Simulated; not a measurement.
# YB: a trial structure relaxed, part 3 of 4

Aim: relax YB from this start, hexagonal BN type (P6_3/mmc, No. 194), and see where it ends.

DFT PBE, scalar-relativistic, plane waves, PAW. The steps go on from the part before.

### 4 A loose first relaxation

The input, input.yaml:

```yaml
crystal:
  lattice:
    - [4.4327757992, 0.0, 0.0]
    - [-2.2163878996, 3.8388964514, 0.0]
    - [0.0, 0.0, 5.281564791]
  atoms:
    - { symbol: "Y", position: [0.3333333333, 0.6666666667, 0.25] }
    - { symbol: "Y", position: [0.6666666667, 0.3333333333, 0.75] }
    - { symbol: B, position: [0.3333333333, 0.6666666667, 0.75] }
    - { symbol: B, position: [0.6666666667, 0.3333333333, 0.25] }
basis:
  ecutwfc: 420
kpoints:
  mp_grid: { grid: [6, 6, 4] }
hamiltonian:
  xc: pbe
scf:
  occupations: { method: gaussian, width: 0.1 }
  lower_state_search: "off"
output:
  forces: true
  stress: true
  eigenvalues: true
relax:
  adjacent_minimum: "off"
  f_tol: 0.04
  max_steps: 70
  cell: { stress_tol: 0.4 }
```

The run is started by

```
$ dft run input.yaml --threads 1 --pin off --max-ram 2560MiB --backend cpu --events-out ev --progress --plain --runs-dir out
```

The program printed:

```text
Warning: RAYON_NUM_THREADS=1 ignored (pool sized by the plan → 1); use --threads N
Engine: dft, x86_64-unknown-linux-gnu
Pseudopotentials: kind: paw
Pseudopotential: Y, paw, valence charge 11, recommended cutoff 420 eV (normal), Y.paw
Pseudopotential: B, paw, valence charge 3, recommended cutoff 420 eV (normal), B.paw
Functional definition: PBE
  parameter kappa = 0.804
  parameter beta = 0.06672455060314922
  exchange = pbe_x(kappa = kappa, mu = beta*pi^2/3)
  correlation = pbe_c(beta = beta)
Crystal: 4 atoms, lattice volume = 89.876 Å³
Basis set: ecut = 420 eV, 1787 PW (Γ), exchange–correlation on 60×60×72 points (8 copies of the dense FFT grid, shifted against one another)
Bands: 18, of which v1, the nominal top of the filled ones, is band 14 counted from 1 (13 counted from 0)
Symmetry: 24 space group operations
Space group: P63/mmc (ITA 194), of the structure as read, at distance tolerance 4.5e-5 Å
k-points: 21 of 144
Non-local potential: Y, projectors of the file, l = 0: 3, l = 1: 2, l = 2: 2, l = 3: 1
Non-local potential: B, projectors of the file, l = 0: 2, l = 1: 2, l = 2: 1
PAW form: soft (Blöchl's): semilocal exchange-correlation on the pseudo side does not see the compensation charge
PAW one-centre angular grid: Y, 590 points (default); XC on 64 Gauss nodes
PAW one-centre angular grid: B, 110 points (default); XC on 64 Gauss nodes
Initial density: superposition of atomic densities (neutral atoms: chi_scale 0, normalization atom), corrected by the library's trained network
Initial wavefunctions: pseudopotential atomic-orbital guess
Functional: x = pbe(κ = 0.804, μ = 0.2195149727645171), c = pbe(β = 0.06672455060314922)
SCF iter   1: F=—  HF=-8006.559197 eV  |F-HF|=—  |Δ(HF+E_count)|=         —  Δρ=3.48e-3  dr2=7.26e-3  ethr=1.77e-3  ⟨swp⟩=4.4  Hψ=1744  notcnv=0
preconditioner: auto → Kerker (q_TF=auto, 2.246 Å⁻¹)  [metal: Δε(μ)=0.058 eV  Ē_g=3.961 eV  σ=0.100 eV  W_gap=0.31  n_scr=20 (ndim 8)  ℏωp=13.6 eV  f_vac=0.000  D(μ)=4.73/eV (n_scr^D=52)]
SCF iter   2: F=—  HF=-8006.557886 eV  |F-HF|=—  |Δ(HF+E_count)|=   1.31e-3  Δρ=2.03e-3  dr2=2.46e-3  ethr=2.59e-5  ⟨swp⟩=2.0  Hψ=674  notcnv=0
SCF iter   3: F=—  HF=-8006.558076 eV  |F-HF|=—  |Δ(HF+E_count)|=   1.90e-4  Δρ=2.60e-4  dr2=9.93e-5  ethr=8.79e-6  ⟨swp⟩=2.3  Hψ=519  notcnv=0
SCF iter   4: F=—  HF=-8006.558087 eV  |F-HF|=—  |Δ(HF+E_count)|=   1.08e-5  Δρ=1.39e-4  dr2=3.61e-5  ethr=3.55e-7  ⟨swp⟩=2.0  Hψ=619  notcnv=0
SCF iter   5: F=—  HF=-8006.558085 eV  |F-HF|=—  |Δ(HF+E_count)|=   2.61e-6  Δρ=6.19e-5  dr2=2.93e-6  ethr=1.29e-7  ⟨swp⟩=2.0  Hψ=628  notcnv=0
SCF iter   6: F=—  HF=-8006.558084 eV  |F-HF|=—  |Δ(HF+E_count)|=   2.68e-7  Δρ=1.31e-5  dr2=1.69e-7  ethr=1.05e-8  ⟨swp⟩=2.9  Hψ=694  notcnv=0
SCF iter   7: F=-8006.558084 eV  HF=-8006.558084 eV  |F-HF|=4.01e-9  |Δ(HF+E_count)|=   3.85e-8  Δρ=3.41e-6  dr2=1.06e-8  ethr=3.57e-10  ⟨swp⟩=4.0  Hψ=1203  notcnv=0
SCF 1 converged in 7 iterations: F = -8006.558084 eV  dr2 = 1.06e-8
relax step   1: F+E_penalty+E_count = -8006.55808440 eV  Δ(F+E_penalty+E_count) = +0.000e0 eV  max|allowed force component| = 1.122e-16 eV/Å  Δτ_max = 0.0000 Å  P = +0.988 GPa  Ω = 89.876 Å³  (7 SCF iters, dr2 threshold 1.00e-7 eV, accepted)
Crystal: 4 atoms, lattice volume = 92.916 Å³
Basis set: ecut = 420 eV, 1837 PW (Γ), exchange–correlation on 60×60×72 points (8 copies of the dense FFT grid, shifted against one another)
Initial density: handed on by an earlier stage of this run
Initial wavefunctions: those handed on with the density
iter 1 solved again at ethr=2.88e-5 eV; its pass at ethr=3.10e-3 eV (dr2=8.08e-3 eV) is discarded
SCF iter   1: F=—  HF=-8006.559011 eV  |F-HF|=—  |Δ(HF+E_count)|=         —  Δρ=2.03e-3  dr2=8.12e-3  ethr=2.88e-5  ⟨swp⟩=1.1  Hψ=2393  notcnv=0
preconditioner: auto → Kerker (q_TF=auto, 2.234 Å⁻¹)  [metal: Δε(μ)=0.044 eV  Ē_g=3.898 eV  σ=0.100 eV  W_gap=0.24  n_scr=20 (ndim 8)  ℏωp=13.3 eV  f_vac=0.000  D(μ)=5.06/eV (n_scr^D=52)]
SCF iter   2: F=—  HF=-8006.557411 eV  |F-HF|=—  |Δ(HF+E_count)|=   1.60e-3  Δρ=1.07e-3  dr2=2.59e-3  ethr=2.88e-5  ⟨swp⟩=2.0  Hψ=458  notcnv=0
SCF iter   3: F=—  HF=-8006.556708 eV  |F-HF|=—  |Δ(HF+E_count)|=   7.02e-4  Δρ=3.00e-4  dr2=2.45e-4  ethr=9.26e-6  ⟨swp⟩=2.0  Hψ=503  notcnv=0
SCF iter   4: F=—  HF=-8006.556728 eV  |F-HF|=—  |Δ(HF+E_count)|=   1.97e-5  Δρ=1.01e-4  dr2=1.51e-5  ethr=8.75e-7  ⟨swp⟩=2.1  Hψ=495  notcnv=0
SCF iter   5: F=—  HF=-8006.556733 eV  |F-HF|=—  |Δ(HF+E_count)|=   5.11e-6  Δρ=2.13e-5  dr2=4.42e-7  ethr=5.40e-8  ⟨swp⟩=2.0  Hψ=482  notcnv=0
SCF iter   6: F=-8006.556734 eV  HF=-8006.556734 eV  |F-HF|=1.77e-8  |Δ(HF+E_count)|=   5.83e-7  Δρ=3.26e-6  dr2=8.06e-9  ethr=1.43e-9  ⟨swp⟩=4.9  Hψ=1513  notcnv=0
SCF 2 converged in 6 iterations: F = -8006.556734 eV  dr2 = 8.06e-9
relax step   2: F+E_penalty+E_count = -8006.55673364 eV  Δ(F+E_penalty+E_count) = +1.351e-3 eV  max|allowed force component| = 2.405e-16 eV/Å  Δτ_max = 0.0000 Å  P = -1.387 GPa  Ω = 92.916 Å³  energy of the carried Pulay correction = -7.696e-4 eV  (6 SCF iters, dr2 threshold 4.00e-7 eV, rejected (line search))
Crystal: 4 atoms, lattice volume = 91.025 Å³
Basis set: ecut = 420 eV, 1811 PW (Γ), exchange–correlation on 60×60×72 points (8 copies of the dense FFT grid, shifted against one another)
iter 1 solved again at ethr=1.02e-5 eV; its pass at ethr=3.10e-3 eV (dr2=2.85e-3 eV) is discarded
SCF iter   1: F=—  HF=-8006.566811 eV  |F-HF|=—  |Δ(HF+E_count)|=         —  Δρ=1.18e-3  dr2=2.66e-3  ethr=1.02e-5  ⟨swp⟩=2.0  Hψ=2361  notcnv=0
preconditioner: auto → Kerker (q_TF=auto, 2.242 Å⁻¹)  [metal: Δε(μ)=0.007 eV  Ē_g=3.940 eV  σ=0.100 eV  W_gap=0.04  n_scr=20 (ndim 8)  ℏωp=13.5 eV  f_vac=0.000  D(μ)=4.88/eV (n_scr^D=52)]
SCF iter   2: F=—  HF=-8006.566277 eV  |F-HF|=—  |Δ(HF+E_count)|=   5.34e-4  Δρ=6.19e-4  dr2=8.43e-4  ethr=9.52e-6  ⟨swp⟩=1.8  Hψ=438  notcnv=0
SCF iter   3: F=—  HF=-8006.566044 eV  |F-HF|=—  |Δ(HF+E_count)|=   2.33e-4  Δρ=1.67e-4  dr2=7.48e-5  ethr=3.01e-6  ⟨swp⟩=2.0  Hψ=495  notcnv=0
SCF iter   4: F=—  HF=-8006.566067 eV  |F-HF|=—  |Δ(HF+E_count)|=   2.32e-5  Δρ=5.28e-5  dr2=3.85e-6  ethr=2.67e-7  ⟨swp⟩=2.1  Hψ=486  notcnv=0
SCF iter   5: F=—  HF=-8006.566069 eV  |F-HF|=—  |Δ(HF+E_count)|=   1.30e-6  Δρ=1.07e-5  dr2=1.09e-7  ethr=1.37e-8  ⟨swp⟩=2.0  Hψ=479  notcnv=0
SCF iter   6: F=—  HF=-8006.566067 eV  |F-HF|=—  |Δ(HF+E_count)|=   1.14e-6  Δρ=1.92e-6  dr2=2.74e-9  ethr=3.91e-10  ⟨swp⟩=2.0  Hψ=521  notcnv=0
SCF iter   7: F=-8006.566067 eV  HF=-8006.566067 eV  |F-HF|=1.25e-10  |Δ(HF+E_count)|=   5.76e-9  Δρ=3.59e-7  dr2=8.16e-11  ethr=9.14e-12  ⟨swp⟩=4.0  Hψ=1215  notcnv=0
SCF 3 converged in 7 iterations: F = -8006.566067 eV  dr2 = 8.16e-11
relax step   3: F+E_penalty+E_count = -8006.56606748 eV  Δ(F+E_penalty+E_count) = -7.983e-3 eV  max|allowed force component| = 2.602e-16 eV/Å  Δτ_max = 0.0000 Å  P = -0.014 GPa  Ω = 91.025 Å³  energy of the carried Pulay correction = -2.955e-4 eV  (7 SCF iters, accepted)
Initial wavefunctions: pseudopotential atomic-orbital guess (no wavefunctions were taken with the density)
iter 1 solved again at ethr=2.02e-7 eV; its pass at ethr=3.10e-3 eV (dr2=5.65e-5 eV) is discarded
SCF iter   1: F=—  HF=-8006.566338 eV  |F-HF|=—  |Δ(HF+E_count)|=         —  Δρ=1.70e-5  dr2=2.93e-8  ethr=2.02e-7  ⟨swp⟩=3.1  Hψ=2739  notcnv=0
eigensolver tolerance schedule: the retry pair's looser diagonalisation over-reported the residual by 1922.89 of it (diagonalisation noise at 0.14 of the residual, at the tolerance the schedule requests for it); recorded, not acted on — ethr = c·dr2/N_el stays at c = 1.0e-1
preconditioner: auto → Kerker (q_TF=auto, 2.242 Å⁻¹)  [metal: Δε(μ)=0.000 eV  Ē_g=3.937 eV  σ=0.100 eV  W_gap=0.00  n_scr=20 (ndim 8)  ℏωp=13.5 eV  f_vac=0.000  D(μ)=4.83/eV (n_scr^D=52)]
SCF iter   2: F=—  HF=-8006.566372 eV  |F-HF|=—  |Δ(HF+E_count)|=   3.38e-5  Δρ=8.77e-6  dr2=6.16e-9  ethr=1.05e-10  ⟨swp⟩=2.6  Hψ=738  notcnv=0
iter 3 did not close the SCF: its close was put off for the readings that it lacked (scf_convergence_deferred on its scf_iter line)
SCF iter   3: F=-8006.566372 eV  HF=-8006.566372 eV  |F-HF|=7.17e-9  |Δ(HF+E_count)|=   2.37e-7  Δρ=1.77e-6  dr2=2.99e-10  ethr=2.20e-11  ⟨swp⟩=2.0  Hψ=519  notcnv=0
iter 4 did not close the SCF: its close was put off for the readings that it lacked (scf_convergence_deferred on its scf_iter line)
SCF iter   4: F=-8006.566372 eV  HF=-8006.566372 eV  |F-HF|=4.27e-11  |Δ(HF+E_count)|=   7.24e-9  Δρ=1.25e-7  dr2=4.24e-12  ethr=1.07e-12  ⟨swp⟩=2.0  Hψ=630  notcnv=0
iter 5 did not close the SCF: its close was put off for the readings that it lacked (scf_convergence_deferred on its scf_iter line)
SCF iter   5: F=-8006.566372 eV  HF=-8006.566372 eV  |F-HF|=1.82e-12  |Δ(HF+E_count)|=  4.37e-11  Δρ=1.40e-8  dr2=2.56e-13  ethr=1.00e-12  ⟨swp⟩=1.0  Hψ=378  notcnv=0
iter 6 did not close the SCF: its close was put off for the readings that it lacked (scf_convergence_deferred on its scf_iter line)
SCF iter   6: F=-8006.566372 eV  HF=-8006.566372 eV  |F-HF|=1.82e-12  |Δ(HF+E_count)|=  1.82e-12  Δρ=4.81e-9  dr2=3.04e-14  ethr=1.00e-12  ⟨swp⟩=1.0  Hψ=378  notcnv=0
SCF iter   7: F=-8006.566372 eV  HF=-8006.566372 eV  |F-HF|=0.00e0  |Δ(HF+E_count)|=  3.64e-12  Δρ=1.78e-9  dr2=7.65e-15  ethr=1.00e-12  ⟨swp⟩=1.0  Hψ=840  notcnv=0
SCF 4 converged in 7 iterations: F = -8006.566372 eV  dr2 = 7.65e-15
relax step   4: F+E_penalty+E_count = -8006.56637229 eV  Δ(F+E_penalty+E_count) = -3.048e-4 eV  max|allowed force component| = 2.591e-16 eV/Å  Δτ_max = 0.0000 Å  P = -0.010 GPa  Ω = 91.025 Å³  stress off target by 2.87e-1 GPa  SCF on the basis re-selected at this cell (its energy is not comparable with the rows above)  (7 SCF iters)
basis re-selected at this cell: Δ(F+E_penalty+E_count) = -3.048e-4 eV, ΔP = +0.003 GPa vs the last step (what re-selecting the basis moved, of the pressure what is left beyond the Pulay correction that the steps carried, after the strain that the cell walked since its last selection, with what the two solves' SCF thresholds leave and, on support functions, any second-order correction that the steps lacked; it is no measure of the basis error at this ecutwfc). This SCF's stress stands 2.87e-1 GPa from its target on what of the cell is left free (relax.cell.stress_tol is 4.00e-1 GPa) and its largest allowed force component is 2.59e-16 eV/Å (relax.f_tol is 4.00e-2 eV/Å): within both
SCF converged after 7 iterations
Free energy (F): -8006.566372 eV
Harris-Foulkes:  -8006.566372 eV  (|F-HF|=0.00e0)
Internal energy: -8006.542241 eV  (E = F + TS)
E sigma→0 (E₀):  -8006.554307 eV
Entropy (-TS):   -0.024131 eV (-6.033 meV/atom)
Fermi energy:    6.853951 eV
--- Per-component energies (eV) ---
  E_band       = -261.434017
  E_kinetic    = 694.603357
  E_local      = -1440.870308  (includes V_loc(G=0)·N_el)
  E_nonlocal   = 126.769134
  E_hartree    = 469.045099
  E_xc         = -406.395011
  E_vxc        = -468.366867  (∫ρ·V_xc dr)
  E_paw        = -5807.703750  (= ΣΔE_a)
  E_vpaw       = -111.659531  (= ΣTr[D̂ρ^β])
  E_aug_tail   = 0.000002  (compensation charges beyond the density's cutoff)
  E_ewald      = -1641.990765
  E_smearing   = -0.024131  (= −TS)
  E_closure    = 0.000000  (closes the sum)
  Σ components = -8006.566372   (vs F -8006.566372, Δ=0.00e0)
--- Forces (eV/Å), atoms counted from 1 ---
  atom   1  Y     -0.00000000    -0.00000000    -0.00000000
  atom   2  Y      0.00000000     0.00000000     0.00000000
  atom   3  B      0.00000000    -0.00000000    -0.00000000
  atom   4  B     -0.00000000     0.00000000     0.00000000
  max |Σ_I F_I| component: 1.85e-17 eV/Å
--- Stress (GPa, compression-positive) ---
       -0.159166      -0.000000       0.000000
       -0.000000      -0.159166      -0.000000
        0.000000      -0.000000       0.287070
  P = ⅓ Tr σ = -0.0104 GPa (-0.104 kbar)
--- Band table (eV; the first three rows and the last of 21) ---
  k-point 0: bands = ["-34.7270", "-34.6793", "-14.9209", "-14.7924", "-14.7924", "-14.6701", "-14.6701", "-14.5735", "0.0242", "1.5264", "6.3839", "6.3839", "6.4022", "6.4022", "6.4608", "9.1890", "9.1890", "9.4305"]
  k-point 1: bands = ["-34.7201", "-34.6863", "-14.8741", "-14.7744", "-14.7744", "-14.6879", "-14.6879", "-14.6288", "0.3751", "1.5481", "5.9329", "6.1965", "6.1965", "6.2490", "6.2490", "7.5488", "9.9228", "9.9228"]
  k-point 2: bands = ["-34.7032", "-34.7032", "-14.7557", "-14.7557", "-14.7312", "-14.7312", "-14.7312", "-14.7312", "1.1497", "1.1497", "5.9798", "5.9798", "6.0795", "6.0795", "6.0795", "6.0795", "11.3788", "11.3788"]
  k-point 20: bands = ["-34.7000", "-34.7000", "-14.9259", "-14.9259", "-14.7757", "-14.7757", "-14.6050", "-14.6050", "2.1617", "2.1617", "4.9276", "4.9276", "6.3728", "6.3728", "7.0358", "7.0358", "9.4121", "9.4121"]
--- Relaxed structure (3 steps of the walk, 2 accepted, 1 SCFs on fresh bases) ---
  F+E_penalty+E_count = -8006.56637229 eV   max|allowed force component| = 2.591e-16 eV/Å   (the final SCF, on the basis selected at the relaxed cell)
  cell:  # Å, volume = 91.0251 Å³
    - [4.434370198113304, 0.0, 2.5412071178534713e-34]
    - [-2.217185099056652, 3.8402772413507558, 3.1308962817511497e-34]
    - [4.5416971153926386e-34, 6.055596153856851e-34, 5.345233483891798]
  atoms:
    - { symbol: Y, position: [0.33333333333333337, 0.6666666666666667, 0.25] }
    - { symbol: Y, position: [0.6666666666666667, 0.33333333333333337, 0.7499999999999999] }
    - { symbol: B, position: [0.33333333333333337, 0.6666666666666667, 0.7499999999999999] }
    - { symbol: B, position: [0.6666666666666667, 0.33333333333333337, 0.25] }
```

Run time: 12 s. Hardware: 1 thread of Intel Xeon Platinum 8488C (Sapphire Rapids), shared host; peak memory 0.39 GiB.

Relaxation path:

| step | energy from step 1 (eV/cell) | largest force component (eV/Å) | pressure (GPa) | volume (Å³) |
| --- | --- | --- | --- | --- |
| 1 | 0.0000 | 0.0000 | 0.99 | 89.88 |
| 2 | 0.0014 | 0.0000 | -1.39 | 92.92 |
| 3 | -0.0080 | 0.0000 | -0.01 | 91.03 |
| 4 | -0.0083 | 0.0000 | -0.01 | 91.03 |

Step 1 is the start. Step 4 repeats the geometry before it on a plane-wave basis chosen anew for that cell, so its energy need not be comparable with the rows above. Step 2 was tried and not accepted.

|  | before | after | change |
| --- | --- | --- | --- |
| a (Å) | 4.433 | 4.434 | 0.0 % |
| b (Å) | 4.433 | 4.434 | 0.0 % |
| c (Å) | 5.282 | 5.345 | +1.2 % |
| volume (Å³/atom) | 22.47 | 22.76 | +1.3 % |
| shortest distance (Å) | 2.559 | 2.560 | 0.0 % |
| space group (0.01 Å) | P6_3/mmc | P6_3/mmc | same |

The run keeps the 24 symmetry operations of the start, so it could not have lowered the symmetry.

(Continued in part 4 of 4.)
